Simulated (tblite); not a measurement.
# CH5Cl2OSi2: the cost of one run

Computed with tblite 0.8.0 and PySCF 2.14.0; each step states its level. No surroundings beyond the atoms listed, unless a continuum is named. Atoms count from 0, parts from 1.

## (1) The system as given

11 atoms, charge 0, multiplicity 2; geometry: distance geometry start.

## (2) Relaxing the cluster with GFN2-xTB

Job settings and geometry (Å):

```
{"job": {"kind": "relax", "xc": "GFN2-xTB", "basis": "xTB"}, "charge": 0, "multiplicity": 2}
Si    -1.484385     0.033866     0.011922
C      0.219776     0.614224    -0.511285
Si     1.527728    -0.377865     0.316480
Cl    -2.892147     1.596835    -0.015917
Cl    -2.133675    -1.591275    -1.161005
O     -1.458740    -0.547250     1.639251
H      0.262011     0.443426    -1.626096
H      0.333422     1.729020    -0.400965
H      1.167724    -1.808610     0.497970
H      1.652333     0.207858     1.676563
H      2.812607    -0.328808    -0.442968
```

With the program's defaults for keys left out, this is: GFN2-xTB geometry optimisation, gas phase.

Command:

```sh
$ OMP_NUM_THREADS=1 python cluster_run.py task.json out
```

The driver reads the jobs from task.json and runs them one after another.

**Question.** How long does this first job take on 1 thread of Arm Neoverse V2, shared host?

About 2.3 s.
